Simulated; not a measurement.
# AlGa7As8: lattice vibrations and screening

Aim: for AlGa7As8, relax the cell, relax to small forces and stress and get the zone-centre modes.

Program: an electronic-structure code. Level of theory: DFT PBEsol, scalar-relativistic, plane waves, PAW. These are calculated values, not measurements.

**1. Starting point**

The structure is cubic, space group F-43m (No. 216). The conventional cell has a = 11.309 Å, b = 11.309 Å, c = 11.309 Å, α = 90.00°, β = 90.00°, γ = 90.00°. Al (site symmetry -43m) is surrounded by 4 As at 2.45 Å. Ga (site symmetry 2mm) has 4 As at 2.45 Å as nearest neighbours. Ga (site symmetry -43m) is surrounded by 4 As at 2.45 Å. Around As (site symmetry 3m) lie 1 Al at 2.45 Å and 3 Ga at 2.45 Å. As (site symmetry 3m) has 4 Ga at 2.45 Å as nearest neighbours.

Structure file:

```xyz
16
Lattice="-5.6546 5.6546 0.0000 -5.6546 0.0000 5.6546 0.0000 5.6546 5.6546" Properties=species:S:1:pos:R:3 pbc="T T T"
Al    0.0000    0.0000    0.0000
Ga   -2.8273    2.8273    0.0000
Ga   -2.8273    0.0000    2.8273
Ga    0.0000    2.8273    2.8273
Ga   -5.6546    2.8273    2.8273
Ga   -2.8273    5.6546    2.8273
Ga   -2.8273    2.8273    5.6546
Ga   -5.6546    5.6546    5.6546
As   -9.8955    7.0682    7.0682
As   -7.0682    4.2409    7.0682
As   -7.0682    7.0682    4.2409
As   -9.8955    9.8955    9.8955
As   -4.2409    4.2409    4.2409
As   -7.0682    7.0682    9.8955
As   -7.0682    9.8955    7.0682
As   -4.2409    7.0682    7.0682
```

**2. Quick check of gap, pressure and forces**

File input.yaml:

```yaml
crystal:
  lattice:
    - [-5.6545875, 5.6545875, 0.0]
    - [-5.6545875, 0.0, 5.6545875]
    - [0.0, 5.6545875, 5.6545875]
  atoms:
    - { symbol: Al, position: [0.0, 0.0, 0.0] }
    - { symbol: Ga, position: [0.5, 0.0, 0.0] }
    - { symbol: Ga, position: [0.0, 0.5, 0.0] }
    - { symbol: Ga, position: [0.0, 0.0, 0.5] }
    - { symbol: Ga, position: [0.5, 0.5, 0.0] }
    - { symbol: Ga, position: [0.5, 0.0, 0.5] }
    - { symbol: Ga, position: [0.0, 0.5, 0.5] }
    - { symbol: Ga, position: [0.5, 0.5, 0.5] }
    - { symbol: As, position: [0.875, 0.875, 0.375] }
    - { symbol: As, position: [0.375, 0.875, 0.375] }
    - { symbol: As, position: [0.875, 0.375, 0.375] }
    - { symbol: As, position: [0.875, 0.875, 0.875] }
    - { symbol: As, position: [0.375, 0.375, 0.375] }
    - { symbol: As, position: [0.375, 0.875, 0.875] }
    - { symbol: As, position: [0.875, 0.375, 0.875] }
    - { symbol: As, position: [0.375, 0.375, 0.875] }
basis:
  ecutwfc: 420
kpoints:
  mp_grid: { grid: [4, 4, 4] }
hamiltonian:
  xc: pbesol
scf:
  occupations: { method: gaussian, width: 0.1 }
output:
  forces: true
  stress: true
  eigenvalues: true
```

Started as:

```sh
$ dft run input.yaml --threads 4 --pin off --max-ram 10240MiB --backend cpu --events-out ev --progress --plain --runs-dir out
```

Log (excerpt; [...] marks lines left out):

```text
[...]
SCF converged after 8 iterations
Free energy (F): -65236.399022 eV
[...]
E sigma→0 (E₀):  -65236.399022 eV
Entropy (-TS):   -0.000001 eV (-0.000 meV/atom)
Fermi energy:    8.115173 eV
[...]
--- Forces (eV/Å), atoms counted from 1 ---
  atom   1  Al    -0.00000000     0.00000000     0.00000000
  atom   2  Ga    -0.00000000     0.00000000    -0.02337783
  atom   3  Ga    -0.00000000    -0.02337783     0.00000000
  atom   4  Ga     0.02337783     0.00000000    -0.00000000
  atom   5  Ga    -0.02337783     0.00000000     0.00000000
  atom   6  Ga    -0.00000000     0.02337783    -0.00000000
  atom   7  Ga    -0.00000000     0.00000000     0.02337783
  atom   8  Ga    -0.00000000     0.00000000    -0.00000000
[...]
--- Stress (GPa, compression-positive) ---
        0.240564      -0.000000       0.000000
        0.000000       0.240564      -0.000000
        0.000000      -0.000000       0.240564
  P = ⅓ Tr σ = 0.2406 GPa (2.406 kbar)
--- Band table (eV; the first three rows and the last of 8) ---
[...]
```

It took 11 s on 4 threads of Arm Neoverse V1, shared host; peak memory 1.2 GiB.

Read-out: pressure 0.2 GPa, largest force 0.02 eV/Å, gap on this mesh 0.57 eV. The gap decides the next run's mesh: 6×6×6 points and a smearing of 0.02 eV.

**3. Full relaxation**

Edit input.yaml of step 2 so:

```diff
@@ -25,3 +25,3 @@
 kpoints:
-  mp_grid: { grid: [4, 4, 4] }
+  mp_grid: { grid: [6, 6, 6] }
 hamiltonian:
@@ -29,3 +29,3 @@
 scf:
-  occupations: { method: gaussian, width: 0.1 }
+  occupations: { method: gaussian, width: 0.02 }
 output:
@@ -34 +34,10 @@
   eigenvalues: true
+  write_density: true
+  write_potential: true
+  elf: true
+  volumetric_format: npy
+relax:
+  adjacent_minimum: "off"
+  f_tol: 0.005
+  max_steps: 80
+  cell: { stress_tol: 0.05 }
```

Started as:

```sh
$ dft run input.yaml --threads 4 --pin off --max-ram 10240MiB --backend cpu --events-out ev --progress --plain --runs-dir out
```

Log:

```text
Warning: RAYON_NUM_THREADS=4 ignored (pool sized by the plan → 4); use --threads N
Engine: dft, aarch64-unknown-linux-gnu
Pseudopotentials: kind: paw
Pseudopotential: Al, paw, valence charge 3, recommended cutoff 420 eV (normal), Al.paw
Pseudopotential: Ga, paw, valence charge 13, recommended cutoff 420 eV (normal), Ga.paw
Pseudopotential: As, paw, valence charge 15, recommended cutoff 420 eV (normal), As.paw
Functional definition: PBEsol
  exchange = pbesol_x
  correlation = pbesol_c
Crystal: 16 atoms, lattice volume = 361.604 Å³
Basis set: ecut = 420 eV, 7119 PW (Γ), exchange–correlation on 108×108×108 points (8 copies of the dense FFT grid, shifted against one another)
Bands: 129, of which v1, the nominal top of the filled ones, is band 107 counted from 1 (106 counted from 0)
Symmetry: 24 space group operations
Space group: F-43m (ITA 216), of the structure as read, at distance tolerance 7.1e-5 Å
k-points: 16 of 216 (time reversal used)
Non-local potential: Al, projectors of the file, l = 0: 2, l = 1: 2, l = 2: 1
Non-local potential: Ga, projectors of the file, l = 0: 2, l = 1: 2, l = 2: 3, l = 3: 1
Non-local potential: As, projectors of the file, l = 0: 2, l = 1: 2, l = 2: 3, l = 3: 1
PAW form: soft (Blöchl's): semilocal exchange-correlation on the pseudo side does not see the compensation charge
PAW frozen core: Al, regenerated for the run's functional, and the local potential with it (the file was generated under x = pbe(κ = 0.804, μ = 0.2195149727645171), c = pbe(β = 0.06672455060314922))
PAW frozen core: Ga, regenerated for the run's functional, and the local potential with it (the file was generated under x = pbe(κ = 0.804, μ = 0.2195149727645171), c = pbe(β = 0.06672455060314922))
PAW frozen core: As, regenerated for the run's functional, and the local potential with it (the file was generated under x = pbe(κ = 0.804, μ = 0.2195149727645171), c = pbe(β = 0.06672455060314922))
PAW one-centre angular grid: Al, 110 points (default); XC on 64 Gauss nodes
PAW one-centre angular grid: Ga, 590 points (default); XC on 64 Gauss nodes
PAW one-centre angular grid: As, 590 points (default); XC on 64 Gauss nodes
Initial density: superposition of atomic densities (neutral atoms: chi_scale 0, normalization atom), corrected by the library's trained network
Initial wavefunctions: pseudopotential atomic-orbital guess
Functional: x = pbesol(κ = 0.804, μ = 0.12345679012345678), c = pbesol(β = 0.046)
SCF iter   1: F=—  HF=-65236.463425 eV  |F-HF|=—  |Δ(HF+E_count)|=         —  Δρ=3.30e-3  dr2=6.55e-2  ethr=1.77e-3  ⟨swp⟩=6.3  Hψ=7564  notcnv=0  defer=4
preconditioner: auto → Resta (q_TF=auto, 2.500 Å⁻¹)  ε∞=3.6  [insulator: Δε(μ)=0.548 eV  Ē_g=14.011 eV  σ=0.020 eV  W_gap=1.00  n_scr=112 (ndim 8)  ℏωp=22.6 eV  f_vac=0.074  D(μ)=0.00/eV (n_scr^D=0)  ε∞_Penn≈3.6]
SCF iter   2: F=—  HF=-65236.437001 eV  |F-HF|=—  |Δ(HF+E_count)|=   2.64e-2  Δρ=1.75e-3  dr2=1.72e-2  ethr=3.06e-5  ⟨swp⟩=3.0  Hψ=4209  notcnv=0  defer=240
SCF iter   3: F=—  HF=-65236.434717 eV  |F-HF|=—  |Δ(HF+E_count)|=   2.28e-3  Δρ=5.80e-4  dr2=1.93e-3  ethr=8.05e-6  ⟨swp⟩=2.0  Hψ=2841  notcnv=0  defer=240
SCF iter   4: F=—  HF=-65236.434784 eV  |F-HF|=—  |Δ(HF+E_count)|=   6.67e-5  Δρ=2.49e-4  dr2=3.56e-4  ethr=9.02e-7  ⟨swp⟩=2.0  Hψ=2896  notcnv=0  defer=240
SCF iter   5: F=—  HF=-65236.434768 eV  |F-HF|=—  |Δ(HF+E_count)|=   1.58e-5  Δρ=1.31e-4  dr2=5.55e-5  ethr=1.66e-7  ⟨swp⟩=2.0  Hψ=2896  notcnv=0  defer=240
SCF iter   6: F=—  HF=-65236.434763 eV  |F-HF|=—  |Δ(HF+E_count)|=   5.05e-6  Δρ=2.39e-5  dr2=1.80e-6  ethr=2.59e-8  ⟨swp⟩=2.0  Hψ=2913  notcnv=0  defer=240
SCF iter   7: F=—  HF=-65236.434766 eV  |F-HF|=—  |Δ(HF+E_count)|=   3.08e-6  Δρ=6.41e-6  dr2=1.36e-7  ethr=8.43e-10  ⟨swp⟩=2.0  Hψ=3536  notcnv=0  defer=240
SCF iter   8: F=-65236.434766 eV  HF=-65236.434766 eV  |F-HF|=3.36e-9  |Δ(HF+E_count)|=   1.37e-7  Δρ=1.41e-6  dr2=9.20e-9  ethr=4.67e-11  ⟨swp⟩=13.4  Hψ=15211  notcnv=0
SCF 1 converged in 8 iterations: F = -65236.434766 eV  dr2 = 9.20e-9
relax step   1: F+E_penalty+E_count = -65236.43476608 eV  Δ(F+E_penalty+E_count) = +0.000e0 eV  max|allowed force component| = 2.305e-2 eV/Å  Δτ_max = 0.0000 Å  P = +0.263 GPa  Ω = 361.604 Å³  (8 SCF iters, dr2 threshold 1.00e-7 eV, accepted)
[... 11 lines left out ...]
relax step   2: F+E_penalty+E_count = -65236.43576657 eV  Δ(F+E_penalty+E_count) = -1.000e-3 eV  max|allowed force component| = 1.525e-3 eV/Å  Δτ_max = 0.0020 Å  P = +0.025 GPa  Ω = 362.829 Å³  energy of the carried Pulay correction = -2.269e-4 eV  (5 SCF iters, dr2 threshold 1.72e-7 eV, accepted)
[... 12 lines left out ...]
relax step   3: F+E_penalty+E_count = -65236.43597537 eV  Δ(F+E_penalty+E_count) = -2.088e-4 eV  max|allowed force component| = 1.524e-3 eV/Å  Δτ_max = 0.0000 Å  P = +0.025 GPa  Ω = 362.829 Å³  stress off target by 2.52e-2 GPa  SCF on the basis re-selected at this cell (its energy is not comparable with the rows above)  (7 SCF iters)
basis re-selected at this cell: Δ(F+E_penalty+E_count) = -2.088e-4 eV, ΔP = +0.000 GPa vs the last step (what re-selecting the basis moved, of the pressure what is left beyond the Pulay correction that the steps carried, after the strain that the cell walked since its last selection, with what the two solves' SCF thresholds leave and, on support functions, any second-order correction that the steps lacked; it is no measure of the basis error at this ecutwfc). This SCF's stress stands 2.52e-2 GPa from its target on what of the cell is left free (relax.cell.stress_tol is 5.00e-2 GPa) and its largest allowed force component is 1.52e-3 eV/Å (relax.f_tol is 5.00e-3 eV/Å): within both
SCF converged after 7 iterations
Free energy (F): -65236.435975 eV
Harris-Foulkes:  -65236.435975 eV  (|F-HF|=7.28e-12)
Internal energy: -65236.435975 eV  (E = F + TS)
E sigma→0 (E₀):  -65236.435975 eV
Fermi energy:    8.049403 eV
--- Per-component energies (eV) ---
  E_band       = -2502.771979
  E_kinetic    = 1661.895196
  E_local      = -30158.165637  (includes V_loc(G=0)·N_el)
  E_nonlocal   = -2353.472209
  E_hartree    = 15227.340822
  E_xc         = -1148.394331
  E_vxc        = -1069.976925  (∫ρ·V_xc dr)
  E_paw        = -28447.633437  (= ΣΔE_a)
  E_vpaw       = -1037.733214  (= ΣTr[D̂ρ^β])
  E_aug_tail   = -0.000944  (compensation charges beyond the density's cutoff)
  E_ewald      = -20031.796849
  E_core_change = 13.791413  (= ΣΔE_core)
  E_smearing   = -0.000000  (= −TS)
  E_closure    = -0.000000  (closes the sum)
  Σ components = -65236.435975   (vs F -65236.435975, Δ=0.00e0)
--- Forces (eV/Å), atoms counted from 1 ---
  atom   1  Al    -0.00000000    -0.00000000    -0.00000000
  atom   2  Ga    -0.00000000    -0.00000000     0.00068505
  atom   3  Ga    -0.00000000     0.00068505    -0.00000000
  atom   4  Ga    -0.00068505    -0.00000000    -0.00000000
  atom   5  Ga     0.00068505    -0.00000000    -0.00000000
  atom   6  Ga    -0.00000000    -0.00068505     0.00000000
  atom   7  Ga    -0.00000000    -0.00000000    -0.00068505
  atom   8  Ga    -0.00000000    -0.00000000     0.00000000
  atom   9  As     0.00123637     0.00123637     0.00123637
  atom  10  As     0.00152354     0.00152354    -0.00152354
  atom  11  As     0.00152354    -0.00152354     0.00152354
  atom  12  As     0.00123637    -0.00123637    -0.00123637
  atom  13  As    -0.00152354     0.00152354     0.00152354
  atom  14  As    -0.00123637     0.00123637    -0.00123637
  atom  15  As    -0.00123637    -0.00123637     0.00123637
  atom  16  As    -0.00152354    -0.00152354    -0.00152354
  max |Σ_I F_I| component: 2.99e-16 eV/Å
--- Stress (GPa, compression-positive) ---
        0.025249       0.000000       0.000000
        0.000000       0.025249       0.000000
        0.000000       0.000000       0.025249
  P = ⅓ Tr σ = 0.0252 GPa (0.252 kbar)
--- Band table (eV; the first three rows and the last of 16) ---
  k-point 0: bands = ["-27.3296", "-27.3294", "-27.3294", "-27.3291", "-27.3291", "-27.3291", "-27.3282", "-27.3282", "-27.3282", "-27.3282", "-27.3282", "-27.3282", "-27.3198", "-27.3198", "-27.3198", "-27.3195", "-27.3195", "-27.3190", "-27.3190", "-27.3190", "-27.2594", "-27.2594", "-27.2593", "-27.2593", "-27.2593", "-27.2588", "-27.2588", "-27.2588", "-27.2368", "-27.2359", "-27.2359", "-27.2359", "-27.2353", "-27.2353", "-27.2349", "-27.2349", "-27.2349", "-27.2341", "-27.2341", "-27.2341", "-7.0473", "-7.0473", "-7.0473", "-7.0270", "-7.0029", "-7.0029", "-7.0029", "-6.9401", "-6.9401", "-6.9401", "-6.9282", "-6.9282", "-6.9282", "-6.9251", "-6.9251", "-6.9056", "-6.9056", "-6.9056", "-6.8983", "-6.8983", "-6.8983", "-6.8944", "-6.8877", "-6.8877", "-6.8665", "-6.8665", "-6.8665", "-6.8660", "-6.8660", "-6.8660", "-6.8655", "-6.8655", "-6.8576", "-6.8530", "-6.8530", "-4.8441", "-3.1502", "-3.1502", "-3.1502", "-3.0351", "-2.4102", "-2.4102", "-2.4102", "1.0082", "1.0082", "1.1051", "1.1881", "1.1881", "1.1881", "1.7830", "5.1596", "5.1596", "5.1596", "5.1705", "5.1705", "5.1705", "6.6600", "6.6600", "6.6600", "6.6789", "6.6789", "6.7007", "6.7007", "6.7007", "7.7765", "7.7765", "7.7765", "8.3215", "8.7264", "8.7264", "8.7264", "9.0659", "9.1472", "9.1472", "9.1472", "9.3195", "9.3195", "9.9054", "11.5505", "11.5505", "11.5505", "12.2623", "12.2623", "12.4029", "12.4029", "12.4029", "12.4251", "12.4251", "12.4251"]
[... 3 lines left out ...]
--- Relaxed structure (2 steps of the walk, 2 accepted, 1 SCFs on fresh bases) ---
  F+E_penalty+E_count = -65236.43597537 eV   max|allowed force component| = 1.524e-3 eV/Å   (the final SCF, on the basis selected at the relaxed cell)
  cell:  # Å, volume = 362.8293 Å³
    - [-5.660969072664188, 5.660969072664188, -3.668667863684825e-33]
    - [-5.660969072664188, -1.6305190505265893e-33, 5.660969072664188]
    - [-8.152595252632941e-34, 5.660969072664188, 5.660969072664188]
  atoms:
    - { symbol: Al, position: [1.128474576789396e-35, 2.858802261199803e-35, -4.793462708312116e-21] }
    - { symbol: Ga, position: [0.5001772104771962, -0.0001772104771961779, -0.0001772104771961779] }
    - { symbol: Ga, position: [-0.00017721047719618244, 0.5001772104771962, -0.00017721047719615468] }
    - { symbol: Ga, position: [-0.00017721047719618244, -0.00017721047719615468, 0.5001772104771962] }
    - { symbol: Ga, position: [0.5001772104771962, 0.5001772104771962, -0.0001772104771962102] }
    - { symbol: Ga, position: [0.5001772104771962, -0.0001772104771962102, 0.5001772104771962] }
    - { symbol: Ga, position: [-0.0001772104771962102, 0.5001772104771962, 0.5001772104771962] }
    - { symbol: Ga, position: [0.5, 0.5, 0.5] }
    - { symbol: As, position: [0.8750091989591042, 0.8750091989591042, 0.3749724031226873] }
    - { symbol: As, position: [0.3749877705448096, 0.8750366883655712, 0.3749877705448096] }
    - { symbol: As, position: [0.8750366883655712, 0.3749877705448096, 0.3749877705448096] }
    - { symbol: As, position: [0.8750091989591042, 0.8750091989591042, 0.8750091989591042] }
    - { symbol: As, position: [0.3749877705448096, 0.3749877705448096, 0.3749877705448096] }
    - { symbol: As, position: [0.3749724031226873, 0.8750091989591042, 0.8750091989591042] }
    - { symbol: As, position: [0.8750091989591042, 0.3749724031226873, 0.8750091989591042] }
    - { symbol: As, position: [0.3749877705448096, 0.3749877705448096, 0.8750366883655712] }
```

Wall time 95 s (4 threads of Arm Neoverse V1, shared host); peak memory 1.5 GiB.

Relaxation path:

| step | E - E(step 1) (eV/cell) | largest force component (eV/Å) | pressure (GPa) | volume (Å³) |
| --- | --- | --- | --- | --- |
| 1 | 0.0000 | 0.0231 | 0.26 | 361.60 |
| 2 | -0.0010 | 0.0015 | 0.02 | 362.83 |
| 3 | -0.0012 | 0.0015 | 0.03 | 362.83 |

Step 1 is the start. Step 3 repeats the geometry before it on a plane-wave basis chosen anew for that cell, so its energy need not be comparable with the rows above.

|  | before | after | change |
| --- | --- | --- | --- |
| a (Å) | 7.997 | 8.006 | +0.1 % |
| b (Å) | 7.997 | 8.006 | +0.1 % |
| c (Å) | 7.997 | 8.006 | +0.1 % |
| volume (Å³/atom) | 22.60 | 22.68 | +0.3 % |
| shortest distance (Å) | 2.449 | 2.450 | +0.1 % |
| space group (0.01 Å) | F-43m | F-43m | same |

Forces and stress were held to the start's 24 operations: a distortion of lower symmetry was not tested.

Density in a lattice plane of the grid's cell (edges 8.01 and 8.01 Å, at 0.000 of the third edge), which holds Al and Ga.

Values in e/Å³, 12 rows by 12 columns:
```
 0.15  0.16  0.34  0.44  0.43  0.39  1.65  1.34  0.38  0.42  0.44  0.34
 0.18  0.13  0.20  0.44  0.80  0.42  0.21  0.19  0.21  0.42  0.81  0.44
 0.17  0.06  0.06  0.17  0.43  0.42  0.17  0.06  0.06  0.16  0.42  0.42
 0.22  0.06  0.03  0.06  0.21  0.38  0.22  0.06  0.03  0.06  0.21  0.38
 1.43  0.20  0.06  0.06  0.19  1.29  1.49  0.19  0.06  0.06  0.19  1.34
47.06  1.62  0.21  0.17  0.22  1.47 42.57  1.49  0.22  0.17  0.21  1.65
 1.43  1.32  0.38  0.42  0.42  0.38  1.47  1.29  0.38  0.42  0.42  0.39
 0.22  0.19  0.21  0.43  0.80  0.42  0.22  0.19  0.21  0.43  0.80  0.43
 0.17  0.06  0.06  0.16  0.43  0.42  0.17  0.06  0.06  0.17  0.44  0.44
 0.18  0.06  0.03  0.06  0.21  0.38  0.21  0.06  0.03  0.06  0.20  0.34
 0.15  0.12  0.06  0.06  0.19  1.32  1.62  0.20  0.06  0.06  0.13  0.16
 0.11  0.15  0.18  0.17  0.22  1.43 47.06  1.43  0.22  0.17  0.18  0.15
```
Columns run along the first of these edges and rows up along the second, over one cell in 12 and 12 even steps from the bottom left corner. Atoms in the plane (fractional): Al at (0.00, 1.00), Ga at (0.50, 1.00), Ga at (1.00, 0.50), Ga at (0.50, 0.50).

ELF in the same plane.

Ten even steps from ' ' (0.02) to '@' (0.87):
```
    ::@@@@%%######**--..    ..--++######%%@@@@==
++..--%%@@@@%%####%%##==::::::--**%%######%%@@@@
%%++--**%%@@%%##**######==::::--++%%####**##%%@@
##==::--++##############++--::::==**####**######
**--..  ..--**##########++--..  ..--++##########
**--..    ..::++####%%##++--..      ::++##%%%%##
==--..      ..::==========--..      ..::========
::::::..    ..::::::::::::::::..    ..::::::::::
  ..::----::::----::..    ..::----::::----::..  
==  ::--++++++++++--..  ::  ..--++**++++++--..  
    ..--**########**--..    ..--++########**--..
::::::--**%%######%%##==::::::--**%%######%%##==
==--::--++##############==--::--++######**######
++--::::==**############++--::::==**############
**--..  ..--++##########++--..  ..--**####%%####
##==..      ::++##%%%%##++--..    ..--**%%@@@@%%
%%++::      ..::==========--..      ..--##@@@@@@
++==--..    ..::::::::::::::::..    ..::--++++++
    --====--::----::..    ..::----::--====--    
::  ::######****++--..  ==  ..--++****######::..
```
Columns run along the first of these edges and rows up along the second, over one cell in 24 and 20 even steps from the bottom left corner. Atoms in the plane (fractional): Al at (0.00, 1.00), Ga at (0.50, 1.00), Ga at (1.00, 0.50), Ga at (0.50, 0.50).

Both are smooth fields of the valence electrons: close to the nuclei they are not physical.

The highest ELF values outside the cores: 0.92 on the Al–As line, 1.0 Å from Al; 0.78 on the As–Ga line, 1.1 Å from As.

(Part 1 of 3 ends here.)
